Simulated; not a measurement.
# ZnB3Rh4: what SCF settings change, part 2 of 2

Aim: run ZnB3Rh4 with the default SCF settings, then change one group of settings at a time and see what moves: the number of iterations, the state or the numbers. ZnB$_{3}$Rh$_{4}$ is taken as a generated cell with substituted elements and displaced atoms (not relaxed), 16 atoms in the cell.

DFT PBE, PAW, plane waves, scalar-relativistic. The steps go on from the part before.

**5. Fermi–Dirac width 0.001 eV, no switch to direct minimisation**

input.yaml reads:

```yaml
crystal:
  lattice:
    - [2.730355, -0.008758, 0.002843]
    - [-0.072498, 21.893316, -0.260118]
    - [0.002863, -0.031645, 2.737802]
  atoms:
    - { symbol: B, position: [0.996165, 0.114391, 0.931747] }
    - { symbol: B, position: [0.985391, 0.887378, 0.013113] }
    - { symbol: Rh, position: [0.009026, 0.301999, 0.993381] }
    - { symbol: Rh, position: [0.0337, 0.699007, 0.996295] }
    - { symbol: B, position: [0.994672, 0.230321, 0.488325] }
    - { symbol: B, position: [0.968885, 0.76172, 0.536428] }
    - { symbol: Rh, position: [0.522255, 0.811288, 0.044718] }
    - { symbol: Rh, position: [0.482689, 0.193753, 0.02356] }
    - { symbol: Rh, position: [0.533787, 0.918695, 0.527229] }
    - { symbol: Rh, position: [0.460266, 0.082268, 0.505764] }
    - { symbol: Zn, position: [0.456824, 0.503879, 0.033939] }
    - { symbol: Rh, position: [0.001228, 0.413449, 0.488368] }
    - { symbol: Rh, position: [0.987407, 0.582358, 0.505256] }
    - { symbol: B, position: [0.481936, 0.622815, 0.976163] }
    - { symbol: B, position: [0.463781, 0.379407, 0.998488] }
    - { symbol: Zn, position: [0.923801, 0.993086, 0.016992] }
hamiltonian:
  xc: pbe
  pseudopotentials: { kind: paw }
basis:
  ecutwfc: 420
kpoints:
  mp_grid: { grid: [4, 1, 4] }
scf:
  occupations: { method: fermi_dirac, width: 0.001 }
  lower_state_search: "off"
  algorithm: density_mixing
  max_iter: 70
  mixing: {}
output:
  forces: true
  stress: true
```

Started as:

```console
$ dft run input.yaml --threads 2 --pin off --max-ram 5120MiB --backend cpu --events-out ev --progress --plain --runs-dir out
```

Standard output, shortened:

```text
[... 26 lines as in an earlier run ...]
SCF iter   1: F=—  HF=-58798.714330 eV  |F-HF|=—  |Δ(HF+E_count)|=         —  Δρ=2.01e-2  dr2=2.73e0  ethr=1.77e-3  ⟨swp⟩=6.0  Hψ=3879  notcnv=0  defer=15
[...]
SCF iter  30: F=-58798.569424 eV  HF=-58798.569424 eV  |F-HF|=1.07e-8  |Δ(HF+E_count)|=  2.18e-10  Δρ=1.18e-6  dr2=1.11e-8  ethr=5.62e-11  ⟨swp⟩=1.5  Hψ=2089  notcnv=0
[...]
SCF converged after 30 iterations
Free energy (F): -58798.569424 eV
[...]
E sigma→0 (E₀):  -58798.569250 eV
Entropy (-TS):   -0.000348 eV (-0.022 meV/atom)
Fermi energy:    20.445837 eV
[...]
--- Forces (eV/Å), atoms counted from 1 ---
  atom   1  B     -1.67383024     1.74782899     3.18396212
  atom   2  B      1.94485539    -1.76206952     0.27359913
  atom   3  Rh    -0.48175963     1.12284771    -0.02610951
  atom   4  Rh    -0.32604827    -2.88881289     0.84929065
  atom   5  B     -0.25756356     1.69041078     1.28836950
  atom   6  B      0.25549383     2.36468859    -0.77183585
  atom   7  Rh    -0.75980788    -1.18948095    -0.20402624
  atom   8  Rh     0.43645121    -1.99174548    -1.53366428
[...]
--- Stress (GPa, compression-positive) ---
       35.217172      -1.959583      -1.351180
       -1.959584      37.881010       5.675154
       -1.351180       5.675153      39.864131
  P = ⅓ Tr σ = 37.6541 GPa (376.541 kbar)
```

Run time: 25 s. Hardware: 2 threads of Arm Neoverse V1, shared host; peak memory 0.53 GiB.

Compared with step 2: free energy shifted by +7.1 meV/atom, zero-width estimate shifted by +1.3 meV/atom, forces change by up to 0.100 eV/Å; 30 iterations in place of 12.

**6. Methfessel–Paxton smearing, width 0.05 eV**

Edit input.yaml of step 5 so:

```diff
@@ -30,7 +30,5 @@
 scf:
-  occupations: { method: fermi_dirac, width: 0.001 }
+  occupations: { method: methfessel_paxton, width: 0.05 }
   lower_state_search: "off"
-  algorithm: density_mixing
   max_iter: 70
-  mixing: {}
 output:
```

Started as:

```console
$ dft run input.yaml --threads 2 --pin off --max-ram 5120MiB --backend cpu --events-out ev --progress --plain --runs-dir out
```

Standard output, shortened:

```text
[... 26 lines as in an earlier run ...]
SCF iter   1: F=—  HF=-58798.714691 eV  |F-HF|=—  |Δ(HF+E_count)|=         —  Δρ=2.02e-2  dr2=2.74e0  ethr=1.77e-3  ⟨swp⟩=6.1  Hψ=3900  notcnv=0  defer=7
[...]
SCF iter  14: F=-58798.571856 eV  HF=-58798.571856 eV  |F-HF|=9.55e-8  |Δ(HF+E_count)|=   1.32e-8  S|Δr|=    0.00e0  Δρ=4.85e-6  dr2=8.02e-8  ethr=5.62e-11  ⟨swp⟩=4.2  Hψ=3365  notcnv=0
[...]
SCF converged after 14 iterations
Stability not checked: this state was not tested for a lower state beside it, because cold or Methfessel-Paxton smearing, or corrected tetrahedra, fill the levels in a way that the test cannot read (fill_not_monotonic; see scf.lower_state_search)
Free energy (F): -58798.571856 eV
[...]
E sigma→0 (E₀):  -58798.571254 eV
Entropy (-TS):   -0.002408 eV (-0.150 meV/atom)
Fermi energy:    20.425418 eV
Step filling:    the computed levels leave a gap of 0.0063 eV = 0.1 smearing widths at the electron count; against every level under it full and every level over it empty, smearing changes F+E_penalty+E_count by -0.983 meV and its σ→0 estimate by -0.381 meV
[...]
--- Forces (eV/Å), atoms counted from 1 ---
  atom   1  B     -1.67653068     1.76796803     3.18997200
  atom   2  B      1.94720715    -1.75133968     0.27121816
  atom   3  Rh    -0.47686172     1.13013244    -0.02732844
  atom   4  Rh    -0.32529914    -2.88810348     0.84574173
  atom   5  B     -0.25938024     1.68877036     1.28898781
  atom   6  B      0.25671464     2.35342913    -0.77160839
  atom   7  Rh    -0.76204932    -1.18409108    -0.19651368
  atom   8  Rh     0.43503262    -2.00645635    -1.53406385
[...]
--- Stress (GPa, compression-positive) ---
       35.169109      -1.970334      -1.357529
       -1.970334      38.042625       5.686188
       -1.357529       5.686188      39.662802
  P = ⅓ Tr σ = 37.6248 GPa (376.248 kbar)
```

Wall time 15 s (2 threads of Arm Neoverse V1, shared host); peak memory 0.54 GiB.

Compared with step 2: free energy shifted by +6.9 meV/atom, zero-width estimate shifted by +1.2 meV/atom, forces change by up to 0.093 eV/Å, pressure 37.6 GPa against 37.7; 14 iterations in place of 12.

**7. Fixed occupations**

Edit input.yaml of step 6 so:

```diff
@@ -30,3 +30,3 @@
 scf:
-  occupations: { method: methfessel_paxton, width: 0.05 }
+  occupations: { method: fixed }
   lower_state_search: "off"
```

Started as:

```console
$ dft run input.yaml --threads 2 --pin off --max-ram 5120MiB --backend cpu --events-out ev --progress --plain --runs-dir out
```

Standard output, shortened:

```text
[... 26 lines as in an earlier run ...]
SCF iter   1: F=—  HF=-58797.232835 eV  |F-HF|=—  |Δ(HF+E_count)|=         —  Δρ=3.61e-2  dr2=1.13e1  ethr=1.77e-3  ⟨swp⟩=4.9  Hψ=3353  notcnv=0  defer=154
[...]
SCF iter  20: F=-58796.997655 eV  HF=-58796.997655 eV  |F-HF|=3.43e-8  |Δ(HF+E_count)|=   3.43e-9  Δρ=4.62e-6  dr2=4.18e-8  ethr=5.62e-11  ⟨swp⟩=2.9  Hψ=3163  notcnv=0
[...]
SCF converged after 20 iterations
Free energy (F): -58796.997655 eV
[...]
E sigma→0 (E₀):  -58796.997655 eV
Fermi energy:    21.032364 eV
[...]
--- Forces (eV/Å), atoms counted from 1 ---
  atom   1  B     -1.56299563     1.60899340     3.05716543
  atom   2  B      1.77711201    -1.90484218     0.30743680
  atom   3  Rh    -0.40217316     0.98863905     0.02256877
  atom   4  Rh    -0.18171385    -2.71488988     0.92583001
  atom   5  B     -0.29105227     1.17581700     1.24181165
  atom   6  B      0.25325882     2.41218915    -0.79457543
  atom   7  Rh    -0.78553284    -1.25244364    -0.25896360
  atom   8  Rh     0.37109215    -1.71485762    -1.45155310
[...]
--- Stress (GPa, compression-positive) ---
       40.183929      -2.040338      -1.305941
       -2.040337      34.613249       5.475378
       -1.305941       5.475377      46.020946
  P = ⅓ Tr σ = 40.2727 GPa (402.727 kbar)
--- Band table (eV; the first three rows and the last of 10) ---
[...]
```

Run time: 23 s. Hardware: 2 threads of Arm Neoverse V1, shared host; peak memory 0.54 GiB.

20 iterations against 12; free energy shifted by +105 meV/atom, zero-width estimate shifted by +100 meV/atom, but the bands overlap, so whole fillings don't suit this cell, forces change by up to 0.526 eV/Å, pressure 40.3 GPa against 37.7.

**8. Fermi–Dirac width 0.0005 eV, no switch to direct minimisation**

Edit input.yaml of step 7 so:

```diff
@@ -30,5 +30,7 @@
 scf:
-  occupations: { method: fixed }
+  occupations: { method: fermi_dirac, width: 0.0005 }
   lower_state_search: "off"
+  algorithm: density_mixing
   max_iter: 70
+  mixing: {}
 output:
```

Started as:

```console
$ dft run input.yaml --threads 2 --pin off --max-ram 5120MiB --backend cpu --events-out ev --progress --plain --runs-dir out
```

Standard output, shortened:

```text
[... 26 lines as in an earlier run ...]
SCF iter   1: F=—  HF=-58798.714266 eV  |F-HF|=—  |Δ(HF+E_count)|=         —  Δρ=2.01e-2  dr2=2.73e0  ethr=1.77e-3  ⟨swp⟩=6.0  Hψ=3867  notcnv=0  defer=17
[...]
SCF iter  27: F=-58798.569262 eV  HF=-58798.569262 eV  |F-HF|=9.50e-8  |Δ(HF+E_count)|=  3.86e-10  Δρ=3.16e-6  dr2=9.71e-8  ethr=5.62e-11  ⟨swp⟩=1.0  Hψ=2056  notcnv=0
[...]
SCF converged after 27 iterations
Free energy (F): -58798.569262 eV
[...]
E sigma→0 (E₀):  -58798.569188 eV
Entropy (-TS):   -0.000146 eV (-0.009 meV/atom)
Fermi energy:    20.446539 eV
[...]
--- Forces (eV/Å), atoms counted from 1 ---
  atom   1  B     -1.67380326     1.74725967     3.18400265
  atom   2  B      1.94484412    -1.76236811     0.27362308
  atom   3  Rh    -0.48205413     1.12247729    -0.02602955
  atom   4  Rh    -0.32613763    -2.88884611     0.84927864
  atom   5  B     -0.25747473     1.69040325     1.28833587
  atom   6  B      0.25543609     2.36511676    -0.77181175
  atom   7  Rh    -0.75970691    -1.18970851    -0.20411978
  atom   8  Rh     0.43651731    -1.99086168    -1.53372899
[...]
--- Stress (GPa, compression-positive) ---
       35.216171      -1.959159      -1.350885
       -1.959160      37.875831       5.674955
       -1.350885       5.674953      39.871483
  P = ⅓ Tr σ = 37.6545 GPa (376.545 kbar)
```

It took 23 s on 2 threads of Arm Neoverse V1, shared host; peak memory 0.54 GiB.

It takes 27 iterations (default 12). Against the default run: free energy shifted by +7.1 meV/atom, zero-width estimate shifted by +1.3 meV/atom, forces change by up to 0.101 eV/Å.

**9. Anderson, β 0.2, history 8, no preconditioner**

Edit input.yaml of step 8 so:

```diff
@@ -30,3 +30,3 @@
 scf:
-  occupations: { method: fermi_dirac, width: 0.0005 }
+  occupations: { method: fermi_dirac, width: 0.1 }
   lower_state_search: "off"
@@ -34,3 +34,3 @@
   max_iter: 70
-  mixing: {}
+  mixing: { algorithm: anderson, ndim: 8, beta: 0.2, preconditioner: none }
 output:
```

Started as:

```console
$ dft run input.yaml --threads 2 --pin off --max-ram 5120MiB --backend cpu --events-out ev --progress --plain --runs-dir out
```

Standard output, shortened:

```text
[... 26 lines as in an earlier run ...]
SCF iter   1: F=—  HF=-58798.801517 eV  |F-HF|=—  |Δ(HF+E_count)|=         —  Δρ=1.69e-2  dr2=2.39e0  ethr=1.77e-3  ⟨swp⟩=5.4  Hψ=3810  notcnv=0  defer=13
[...]
SCF iter  29: F=-58798.682691 eV  HF=-58798.682691 eV  |F-HF|=2.47e-8  |Δ(HF+E_count)|=   9.68e-9  Δρ=9.32e-6  dr2=5.44e-8  ethr=5.62e-11  ⟨swp⟩=2.1  Hψ=2994  notcnv=0
[...]
SCF converged after 29 iterations
[... 1 line as in an earlier run ...]
Free energy (F): -58798.682691 eV
[...]
E sigma→0 (E₀):  -58798.590320 eV
Entropy (-TS):   -0.184743 eV (-11.546 meV/atom)
Fermi energy:    20.426587 eV
[... 38 lines left out: energy terms, forces, stress ...]
```

Run time: 30 s. Hardware: 2 threads of Arm Neoverse V1, shared host; peak memory 0.53 GiB.

Compared with step 2: the same free energy; 29 iterations in place of 12.

**10. Methfessel–Paxton smearing, width 0.8 eV**

Edit input.yaml of step 9 so:

```diff
@@ -30,7 +30,5 @@
 scf:
-  occupations: { method: fermi_dirac, width: 0.1 }
+  occupations: { method: methfessel_paxton, width: 0.8 }
   lower_state_search: "off"
-  algorithm: density_mixing
   max_iter: 70
-  mixing: { algorithm: anderson, ndim: 8, beta: 0.2, preconditioner: none }
 output:
```

Started as:

```console
$ dft run input.yaml --threads 2 --pin off --max-ram 5120MiB --backend cpu --events-out ev --progress --plain --runs-dir out
```

Standard output, shortened:

```text
band count auto-derived: 110 (N_el = 178.0; filled up to band 89; 105 by the electrons, moments and atoms)
[... 12 lines as in an earlier run ...]
Bands: 110, of which v1, the nominal top of the filled ones, is band 89 counted from 1 (88 counted from 0)
[... 13 lines as in an earlier run ...]
SCF iter   1: F=—  HF=-58798.661112 eV  |F-HF|=—  |Δ(HF+E_count)|=         —  Δρ=1.55e-2  dr2=1.90e0  ethr=1.77e-3  ⟨swp⟩=5.1  Hψ=3862  notcnv=0
[...]
SCF iter  12: F=-58798.568921 eV  HF=-58798.568921 eV  |F-HF|=1.52e-8  |Δ(HF+E_count)|=   6.20e-9  S|Δr|=    0.00e0  Δρ=1.63e-6  dr2=1.73e-8  ethr=5.62e-11  ⟨swp⟩=3.3  Hψ=2922  notcnv=0
[...]
SCF converged after 12 iterations
[... 1 line as in an earlier run ...]
Free energy (F): -58798.568921 eV
[...]
E sigma→0 (E₀):  -58798.604381 eV
Entropy (-TS):   0.141840 eV (8.865 meV/atom)
Fermi energy:    20.415079 eV
Step filling:    the computed levels leave a gap of 0.0160 eV = 0.0 smearing widths at the electron count; against every level under it full and every level over it empty, smearing changes F+E_penalty+E_count by +14.684 meV and its σ→0 estimate by -20.776 meV
[...]
--- Forces (eV/Å), atoms counted from 1 ---
  atom   1  B     -1.66843005     1.84406542     3.21555642
  atom   2  B      1.95290976    -1.83720787     0.31977454
  atom   3  Rh    -0.43987084     1.05731804    -0.02119384
  atom   4  Rh    -0.31815884    -2.78306503     0.94290454
  atom   5  B     -0.26084204     1.78430473     1.29602550
  atom   6  B      0.25606741     2.26954147    -0.79761201
  atom   7  Rh    -0.77495811    -1.24257203    -0.29513447
  atom   8  Rh     0.41051228    -2.13962830    -1.53930874
[...]
--- Stress (GPa, compression-positive) ---
       34.184618      -2.080609      -1.298045
       -2.080609      38.017384       5.542039
       -1.298045       5.542039      39.977754
  P = ⅓ Tr σ = 37.3933 GPa (373.933 kbar)
```

It took 14 s on 2 threads of Arm Neoverse V1, shared host; peak memory 0.55 GiB.

12 iterations, as in the default run; free energy shifted by +7.1 meV/atom, zero-width estimate shifted by -0.9 meV/atom, forces change by up to 0.090 eV/Å, pressure 37.4 GPa against 37.7.

**11. Comparison**

```tsv
step	settings	iterations	time	against the default run
2	default SCF settings	12	20 s	reference
3	Broyden, β 0.3, preconditioner LDOS	10	13 s	the same free energy
4	Anderson, β 0.2, history 12, no preconditioner	18	19 s	the same free energy
5	Fermi–Dirac width 0.001 eV, no switch to direct minimisation	30	25 s	free energy shifted by +7.1 meV/atom, zero-width estimate shifted by +1.3 meV/atom, forces change by up to 0.100 eV/Å
6	Methfessel–Paxton smearing, width 0.05 eV	14	15 s	free energy shifted by +6.9 meV/atom, zero-width estimate shifted by +1.2 meV/atom, forces change by up to 0.093 eV/Å, pressure 37.6 GPa against 37.7
7	fixed occupations	20	23 s	free energy shifted by +105 meV/atom, zero-width estimate shifted by +100 meV/atom, but the bands overlap, so whole fillings don't suit this cell, forces change by up to 0.526 eV/Å, pressure 40.3 GPa against 37.7
8	Fermi–Dirac width 0.0005 eV, no switch to direct minimisation	27	23 s	free energy shifted by +7.1 meV/atom, zero-width estimate shifted by +1.3 meV/atom, forces change by up to 0.101 eV/Å
9	Anderson, β 0.2, history 8, no preconditioner	29	30 s	the same free energy
10	Methfessel–Paxton smearing, width 0.8 eV	12	14 s	free energy shifted by +7.1 meV/atom, zero-width estimate shifted by -0.9 meV/atom, forces change by up to 0.090 eV/Å, pressure 37.4 GPa against 37.7
```

Decimal logarithm of the largest residual (eV) by iteration, counted through all cycles of a run (8 of the 9 runs):

```
iteration  step 2  step 3  step 4  step 5  step 6  step 7  step 8  step 9
        1     0.4     0.4     0.4     0.4     0.4     1.1     0.4     0.4
        2     0.1    -0.1     2.0     0.0    -0.1     2.2     0.0     2.0
        3    -0.8    -1.6     1.7    -0.2    -0.1     0.7    -0.1     1.7
        4    -1.5    -1.9    -0.5    -0.1    -1.0     0.7    -0.2    -0.5
        5    -2.1    -2.6     0.2    -0.5    -0.4     1.0    -0.5     0.2
        6    -2.8    -3.8    -0.6    -0.1    -1.2     0.9     0.0    -0.6
        9    -5.0    -6.2    -1.8    -0.6    -2.5    -1.4    -0.9    -1.8
       12    -7.2       -    -3.7    -0.9    -5.7    -3.7    -0.7    -1.9
       14       -       -    -5.0    -1.1    -7.1    -3.0    -1.2    -3.1
       17       -       -    -6.4    -1.6       -    -5.4    -2.3    -3.4
       19       -       -       -    -2.0       -    -6.0    -1.9    -5.3
       22       -       -       -    -3.2       -       -    -3.9    -5.3
       25       -       -       -    -4.5       -       -    -4.8    -5.3
       27       -       -       -    -6.5       -       -    -7.0    -6.5
       30       -       -       -    -8.0       -       -       -       -
```

**12. Summary of results**

The summary covers parts 1 to 2.

| quantity | value |
| --- | --- |
| default run | 12 iterations, with no gap on the k-mesh |
| fewest iterations to that state among the runs shown | 10 (Broyden, β 0.3, preconditioner LDOS) |
| most iterations to it | 29 (Anderson, β 0.2, history 8, no preconditioner) |
| runs that end in another state, among changes of path alone | 0 |
| largest shift of the free energy by occupations, cutoff, mesh or field | +105 meV/atom (fixed occupations) |

In words: 4 runs solve the same problem and reach the default's state, in 10 to 29 iterations: there the settings change the path, not the answer. Occupations, cutoff, mesh and fields change the problem that is solved, not just the path; the largest shift here is that of “fixed occupations”. Other settings tried on this cell gave no result: Broyden, β 1.0, history 2, no preconditioner (cut off at the time limit after 31 iterations, diverges). Counts include iterations that the program adds to test a close, so a difference of one or two ranks nothing. The starting density is a sum of atomic densities corrected by a trained network, so it is already close to self-consistency. The mesh is coarse, so energy differences (and at times their sign) aren't converged.
